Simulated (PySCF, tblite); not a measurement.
# C₃H₆F₂GeS: geometry, infrared bands and NMR shifts

Aim: predict the infrared bands and NMR shifts of C₃H₆F₂GeS (`C=C(C)[S][GeH]([F])[F]`).

The runs use tblite 0.8.0 and PySCF 2.14.0, with density-fitted response routines of our own; the level of theory stands in each step. All values are computed, except where a source is named. Atoms are numbered from 0 throughout.

## (1) The starting structure

13 atoms, charge 0, multiplicity 1; geometry from: force field or distance geometry start.

Bonds of the start (Å): C0–C1 1.34, C1–C2 1.48, C1–S3 1.80, S3–Ge4 2.21, Ge4–F5 1.75, Ge4–F6 1.77, C0–H7 1.08, C0–H8 1.09, C2–H9 1.12, C2–H10 1.12, C2–H11 1.10, Ge4–H12 1.55.

## (2) Geometry optimisation with GFN2-xTB

The job: settings as JSON, then the geometry in Å.

```
{"job": {"kind": "relax", "xc": "GFN2-xTB", "basis": "xTB"}, "charge": 0, "multiplicity": 1}
C     -1.213800    -1.207700     0.456100
C     -0.630600    -0.003800     0.463600
C     -1.266000     1.171300    -0.178000
S      0.952500     0.196200     1.299700
Ge     2.110900    -0.254500    -0.530400
F      3.822900    -0.251600    -0.167900
F      1.776200     0.975300    -1.754000
H     -0.749800    -2.055500     0.939700
H     -2.174900    -1.345300    -0.035400
H     -2.270300     1.365600     0.286200
H     -1.410700     0.977100    -1.268000
H     -0.648300     2.077200    -0.057600
H      1.697600    -1.643800    -1.072300
```

Started as:

```bash
OMP_NUM_THREADS=1 python probes_run.py task.json out
```

One launch serves the whole session: the jobs run in the order shown.

What it wrote:

```text
step      E/eV     max force
  0    -658.53435    1.274
  1    -658.58420    0.870
  2    -658.61216    0.524
  3    -658.62761    0.346
  4    -658.65174    0.438
  5    -658.66805    0.437
  6    -658.68338    0.355
  7    -658.68833    0.170
  8    -658.69089    0.161
  9    -658.69244    0.113
 10    -658.69411    0.147
 11    -658.69567    0.153
 12    -658.69710    0.108
 13    -658.69831    0.091
 14    -658.69932    0.075
 15    -658.70026    0.096
 16    -658.70110    0.088
 17    -658.70172    0.059
 18    -658.70221    0.052
 19    -658.70274    0.058
 20    -658.70344    0.090
 21    -658.70432    0.097
 22    -658.70521    0.100
 23    -658.70594    0.085
 24    -658.70658    0.091
 25    -658.70728    0.082
 26    -658.70805    0.081
 27    -658.70875    0.070
 28    -658.70929    0.065
 29    -658.70978    0.075
 30    -658.71036    0.104
 31    -658.71115    0.130
 32    -658.71207    0.116
 33    -658.71288    0.074
 34    -658.71347    0.072
 35    -658.71396    0.066
 36    -658.71455    0.085
 37    -658.71517    0.080
 38    -658.71563    0.048
 39    -658.71590    0.051
 40    -658.71612    0.046
 41    -658.71637    0.051
 42    -658.71665    0.059
 43    -658.71689    0.050
 44    -658.71707    0.037
 45    -658.71720    0.032
 46    -658.71732    0.030
 47    -658.71744    0.038
 48    -658.71757    0.038
 49    -658.71771    0.038
 50    -658.71784    0.040
 51    -658.71801    0.041
 52    -658.71823    0.049
 53    -658.71855    0.057
 54    -658.71891    0.061
 55    -658.71922    0.050
 56    -658.71949    0.043
 57    -658.71983    0.060
 58    -658.72035    0.072
 59    -658.72120    0.102
 60    -658.72244    0.126
 61    -658.72411    0.124
 62    -658.72629    0.112
 63    -658.72907    0.175
 64    -658.72980    0.243
 65    -658.73360    0.303
 66    -658.73747    0.213
 67    -658.74220    0.168
 68    -658.74605    0.205
 69    -658.74950    0.231
 70    -658.75237    0.307
 71    -658.75791    0.158
 72    -658.76055    0.113
 73    -658.76301    0.251
 74    -658.76577    0.091
 75    -658.76706    0.080
 76    -658.76893    0.221
 77    -658.77062    0.106
 78    -658.77225    0.062
 79    -658.77485    0.071
 80    -658.77604    0.082
 81    -658.77717    0.091
 82    -658.77850    0.125
 83    -658.78065    0.116
 84    -658.78185    0.168
 85    -658.78298    0.102
 86    -658.78361    0.086
 87    -658.78430    0.070
 88    -658.78540    0.086
 89    -658.78578    0.072
 90    -658.78613    0.053
 91    -658.78627    0.026
 92    -658.78637    0.028
 93    -658.78645    0.030
 94    -658.78660    0.035
 95    -658.78675    0.052
 96    -658.78699    0.053
 97    -658.78717    0.035
 98    -658.78727    0.018
 99    -658.78731    0.014
100    -658.78735    0.011
101    -658.78738    0.011
102    -658.78739    0.012
103    -658.78741    0.011
104    -658.78744    0.016
105    -658.78751    0.029
106    -658.78765    0.046
107    -658.78794    0.073
108    -658.78836    0.084
109    -658.78891    0.063
110    -658.78898    0.075
111    -658.78929    0.080
112    -658.78969    0.054
113    -658.78989    0.039
114    -658.79032    0.062
115    -658.79080    0.048
116    -658.79159    0.048
117    -658.79240    0.057
118    -658.79378    0.108
119    -658.78832    0.277
120    -658.79466    0.065
121    -658.79523    0.060
122    -658.79580    0.118
123    -658.79655    0.047
124    -658.79732    0.044
125    -658.79799    0.136
126    -658.79945    0.049
127    -658.80023    0.047
128    -658.79742    0.190
129    -658.80099    0.051
130    -658.80141    0.048
131    -658.80006    0.156
132    -658.80260    0.041
133    -658.80311    0.037
134    -658.80406    0.070
135    -658.80445    0.022
136    -658.80463    0.019
137    -658.80473    0.018
138    -658.80479    0.013
139    -658.80483    0.010
140    -658.80486    0.012
141    -658.80489    0.010
142    -658.80491    0.010
```

The steps of the relaxation: (not every step is listed)

```
step  energy from step 0 (eV)  largest force (eV/Å)
   0                   0.0000                1.2740
   1                  -0.0498                0.8699
   2                  -0.0778                0.5236
   3                  -0.0933                0.3455
   4                  -0.1174                0.4381
   5                  -0.1337                0.4367
   6                  -0.1490                0.3548
   7                  -0.1540                0.1697
   8                  -0.1565                0.1610
  20                  -0.1691                0.0900
  32                  -0.1777                0.1160
  44                  -0.1827                0.0371
  56                  -0.1851                0.0435
  68                  -0.2117                0.2055
  80                  -0.2417                0.0824
  92                  -0.2520                0.0277
 104                  -0.2531                0.0157
 116                  -0.2572                0.0480
 128                  -0.2631                0.1902
 137                  -0.2704                0.0178
 138                  -0.2704                0.0132
 139                  -0.2705                0.0103
 140                  -0.2705                0.0124
 141                  -0.2705                0.0105
 142                  -0.2706                0.0103
```

Distances of close pairs at the start and the end, largest changes first:

```
   bond  before (Å)  after (Å)  change (Å)
Ge4–H12       1.547      1.509      -0.039
  C2–H9       1.123      1.087      -0.036
 C2–H10       1.117      1.093      -0.024
  C0–C1       1.338      1.319      -0.019
 C2–H11       1.103      1.090      -0.014
 Ge4–F6       1.767      1.754      -0.013
  C1–S3       1.801      1.814      +0.013
 Ge4–F5       1.750      1.761      +0.012
```

The end geometry stands in the next job.

## (3) Harmonic vibrations with GFN2-xTB

The job: settings as JSON, then the geometry in Å.

```
{"job": {"kind": "ir", "xc": "GFN2-xTB", "basis": "xTB"}, "charge": 0, "multiplicity": 1}
C     -1.537648    -1.102832     0.371765
C     -0.709357    -0.082094     0.482198
C     -0.963946     1.319689     0.057028
S      0.896296    -0.347677     1.283975
Ge     2.120113    -0.483590    -0.545816
F      2.373422     1.087567    -1.300891
F      1.183715    -1.224201    -1.830212
H     -1.276861    -2.089584     0.711953
H     -2.515214    -0.978721    -0.063472
H     -1.970142     1.419013    -0.343408
H     -0.244144     1.613363    -0.710825
H     -0.842684     1.995993     0.902609
H      3.482061    -1.126438    -0.633204
```

What it wrote:

```text
mode    cm-1     km/mol
  1     -17.0      2.00
  2      47.1      2.24
  3      92.0      7.12
  4     125.0      5.98
  5     164.8      0.61
  6     172.5     19.84
  7     186.4     24.69
  8     319.1      7.79
  9     344.3      7.18
 10     375.1      2.31
 11     440.3     67.87
 12     449.8    115.88
 13     459.1    100.67
 14     538.8     39.10
 15     574.1    152.77
 16     604.5      4.98
 17     682.2      1.26
 18     892.4     30.00
 19     936.4      0.66
 20    1010.0      9.24
 21    1040.4      0.76
 22    1150.6     60.42
 23    1380.0      7.55
 24    1399.1     12.47
 25    1450.9     11.93
 26    1458.6      9.57
 27    1701.8     30.59
 28    1850.1    339.98
 29    2976.0      4.72
 30    3015.6      7.97
 31    3039.5     16.93
 32    3101.2      4.08
 33    3138.4     17.57
```

The strongest bands and the atoms that carry them (share of the mass-weighted mode):

| cm⁻¹ | km/mol | atoms |
| --- | --- | --- |
| 440 | 67.9 | C1 46 %, F5 14 % |
| 450 | 115.9 | F5 59 %, Ge4 22 % |
| 459 | 100.7 | F6 64 %, Ge4 23 % |
| 539 | 39.1 | H12 93 % |
| 574 | 152.8 | H12 89 % |
| 1151 | 60.4 | C1 43 %, H9 16 %, C2 12 %, H8 12 % |
| 1702 | 30.6 | C1 53 %, C0 40 % |
| 1850 | 340.0 | H12 98 % |

## (4) Shielding tensors: PBE0/pcSseg-1

Settings changed since step 3:

```diff
@@ -1,2 +1,2 @@
-{"job": {"kind": "ir", "xc": "GFN2-xTB", "basis": "xTB"}, "charge": 0, "multiplicity": 1}
+{"job": {"kind": "nmr", "xc": "PBE0", "basis": "pcSseg-1"}, "charge": 0, "multiplicity": 1}
 C     -1.537648    -1.102832     0.371765
```

Method: GIAO PBE0/pcSseg-1 NMR shielding, non-relativistic, gas phase.

What it wrote:

```text
coarse grid: 54704 points
cycle   1  E = -2791.6956930892  dE = -2.379e-02  |g| = 1.249e+00  |ddm| = 3.451e+00
cycle   2  E = -2791.3560580144  dE =  3.396e-01  |g| = 1.934e+00  |ddm| = 1.877e+00
cycle   3  E = -2791.8781494401  dE = -5.221e-01  |g| = 2.234e-01  |ddm| = 1.283e+00
cycle   4  E = -2791.8853653509  dE = -7.216e-03  |g| = 7.807e-02  |ddm| = 1.902e-01
cycle   5  E = -2791.8861886223  dE = -8.233e-04  |g| = 1.369e-02  |ddm| = 6.849e-02
cycle   6  E = -2791.8862298288  dE = -4.121e-05  |g| = 5.771e-03  |ddm| = 1.978e-02
cycle   7  E = -2791.8862374797  dE = -7.651e-06  |g| = 1.757e-03  |ddm| = 5.886e-03
final grid: 113848 points
cycle   8  E = -2791.8862505044  dE =  1.065e-06  |g| = 2.810e-03  |ddm| = 4.218e-03
cycle   9  E = -2791.8862466034  dE =  3.901e-06  |g| = 4.864e-03  |ddm| = 6.532e-03
cycle  10  E = -2791.8862524525  dE = -5.849e-06  |g| = 3.233e-04  |ddm| = 4.154e-03
cycle  11  E = -2791.8862524806  dE = -2.816e-08  |g| = 5.253e-05  |ddm| = 3.972e-04
cycle  12  E = -2791.8862524811  dE = -4.611e-10  |g| = 7.647e-06  |ddm| = 4.722e-05
converged SCF energy = -2791.8862524811

GIAO shielding tensors (ppm)
atom      isotropic    diamagn.    paramagn.     s11        s22        s33       span
  0 C       50.477     252.910    -202.433    -60.267     73.196    138.501    198.768
  1 C       45.893     263.679    -217.786    -65.650     73.812    129.516    195.167
  2 C      154.307     247.390     -93.083    135.689    141.550    185.680     49.991
  3 S      470.775    1058.191    -587.416    347.887    413.067    651.371    303.485
  4 Ge    1275.066    2754.377   -1479.311   1116.912   1291.620   1416.667    299.754
  5 F      298.470     477.756    -179.286    213.038    311.294    371.078    158.040
  6 F      316.449     478.577    -162.127    217.105    362.790    369.454    152.349
  7 H       25.754      31.114      -5.360     21.256     24.231     31.776     10.519
  8 H       25.588      31.056      -5.468     21.942     24.679     30.143      8.201
  9 H       29.446      30.308      -0.862     25.169     27.120     36.050     10.881
 10 H       29.019      30.577      -1.558     23.674     30.975     32.407      8.733
 11 H       29.309      29.041       0.268     25.544     27.615     34.769      9.226
 12 H       25.080      25.830      -0.750     17.959     19.148     38.134     20.176
```

It took 56 s on 1 thread of Arm Neoverse N1, shared host; peak memory 0.76 GiB.

Shifts follow as δ = σ(reference) − σ, with reference shieldings (ppm) from runs at the same level and on the same kind of geometry: ¹H TMS 31.72, ¹³C TMS 186.9, ¹⁹F CFCl3 170.9, ³³S CS2 504, ⁷³Ge GeMe4 1331. The references are single molecules in the gas phase, so shifts against H2O, NH3, PH3, H3PO4 or CFCl3 are not on the usual liquid scales and can be off by tens of ppm. Atoms listed in one row are averaged.

| atoms | environment | σ (ppm) | δ (ppm) |
| --- | --- | --- | --- |
| C1 | fully substituted alkene carbon | 45.9 | 141.0 |
| C0 | terminal =CH2 carbon | 50.5 | 136.4 |
| C2 | allylic methyl carbon | 154.3 | 32.6 |
| H12 | hydrogen on a germanium bonded to 2 F, S | 25.08 | 6.64 |
| H8 | hydrogen on a terminal =CH2 carbon | 25.59 | 6.13 |
| H7 | hydrogen on a terminal =CH2 carbon | 25.75 | 5.96 |
| H9, H10, H11 | hydrogen on an allylic methyl carbon | 29.26 | 2.46 |
| S3 | sulfur bonded to C, Ge | 471 | 33 |
| Ge4 | germanium bonded to 2 F, S, H | 1275 | 56 |
| F5, F6 | fluorine bonded to Ge | 307.5 | -136.5 |

Charges from the same density, by scheme (e):

```csv
atoms,Mulliken,IAO,Hirshfeld,ESP fit
C0,0.02,-0.30,-0.09,-0.49
C1,-0.56,-0.06,0.01,0.39
C2,-0.12,-0.43,-0.12,-0.57
S3,-0.11,-0.12,-0.04,-0.25
Ge4,1.06,1.21,0.52,0.65
"F5, F6",-0.49,-0.52,-0.25,-0.32
```

Mayer bond orders: C0–C1 1.93, C1–C2 1.01, C1–S3 1.03, S3–Ge4 1.03, Ge4–F5 0.79, Ge4–F6 0.81.

The fields below are evaluated on a grid from the run's orbitals.

Frontier orbitals at PBE0/pcSseg-1, with the share of their density that lies nearest to each atom:

| orbital | energy (eV) | lies on |
| --- | --- | --- |
| HOMO | -7.83 | S3 41 %; C0, C1 about 19 % each |
| LUMO | -1.12 | Ge4 21 %; S3 18 %; H12 17 % |

ELF in a plane through or near 6 of the atoms.

Values, 10 rows by 14 columns:
```
0.00 0.00 0.00 0.00 0.00 0.00 0.00 0.00 0.00 0.00 0.00 0.00 0.00 0.00
0.00 0.00 0.00 0.00 0.00 0.00 0.00 0.00 0.03 0.00 0.00 0.00 0.00 0.00
0.00 0.00 0.00 0.00 0.00 0.00 0.00 0.77 0.99 0.54 0.01 0.00 0.00 0.00
0.00 0.00 0.62 0.84 0.10 0.05 0.04 0.33 0.89 0.59 0.22 0.00 0.00 0.00
0.00 0.02 1.00 1.00 0.19 0.16 0.18 0.62 0.87 0.61 0.27 0.00 0.00 0.00
0.00 0.00 0.81 0.62 0.36 0.18 0.16 0.60 0.81 0.11 0.01 0.00 0.00 0.00
0.00 0.00 0.00 0.30 0.80 0.38 0.01 0.75 0.67 0.76 0.28 0.00 0.00 0.00
0.00 0.00 0.00 0.21 0.61 0.33 0.01 0.63 0.43 0.19 0.02 0.00 0.00 0.00
0.00 0.00 0.00 0.00 0.00 0.00 0.00 0.01 0.01 0.01 0.00 0.00 0.00 0.00
0.00 0.00 0.00 0.00 0.00 0.00 0.00 0.00 0.00 0.00 0.00 0.00 0.00 0.00
```
The map spans 12.4 Å across and 9.8 Å up, centred on the molecule. Atoms in the plane (x, y in Å): C0 (1.4, 1.3), C1 (0.8, 0.2), C2 (1.2, -1.2), Ge4 (-2.2, 0.2), H7 (1.1, 2.3), H12 (-3.6, 0.7).

On the surface of density 0.002 e/bohr³ the electrostatic potential runs from -1.29 V near F6 to 1.93 V near Ge4.

## (5) Results

| quantity | value |
| --- | --- |
| strongest single infrared mode (GFN2-xTB) | 1850 cm⁻¹, 340 km/mol |
| zero-point energy (GFN2-xTB) | 50.2 kcal/mol |
| ¹³C shifts against TMS (PBE0/pcSseg-1) | 141.0, 136.4, 32.6 ppm |
| ¹H shifts against TMS (PBE0/pcSseg-1, means over atoms taken as alike) | 6.64, 6.13, 5.96, 2.46 ppm |
| ³³S shifts against CS2 (PBE0/pcSseg-1) | 33 ppm |
| ⁷³Ge shifts against GeMe4 (PBE0/pcSseg-1) | 56 ppm |
| ¹⁹F shifts against CFCl3 (PBE0/pcSseg-1, means over atoms taken as alike) | -136.5 ppm |
| surface potential, least and greatest | -1.29 V and 1.93 V |

What this shows: Over 142 steps the energy fell by 0.271 eV; of the close pairs, Ge4–H12 changed most, 1.547 to 1.509 Å. The lowest mode is slightly imaginary (17i cm⁻¹), a soft motion within the noise of the Hessian, so the minimum is not strictly shown. The strongest single mode, at 1850 cm⁻¹, moves mainly H12. GFN2-xTB is a fitted tight-binding method: band positions and strengths are rough. Its intensities can rank the bands wrongly. The most deshielded carbon is C1 (fully substituted alkene carbon), at 141.0 ppm: the olefinic region. By nearest atom (PBE0/pcSseg-1), the HOMO sits on S3 41 %; C0, C1 about 19 % each and the LUMO on Ge4 21 %; S3 18 %. Spin-orbit coupling is left out, which matters for shieldings and couplings at and beside the heavy atoms.
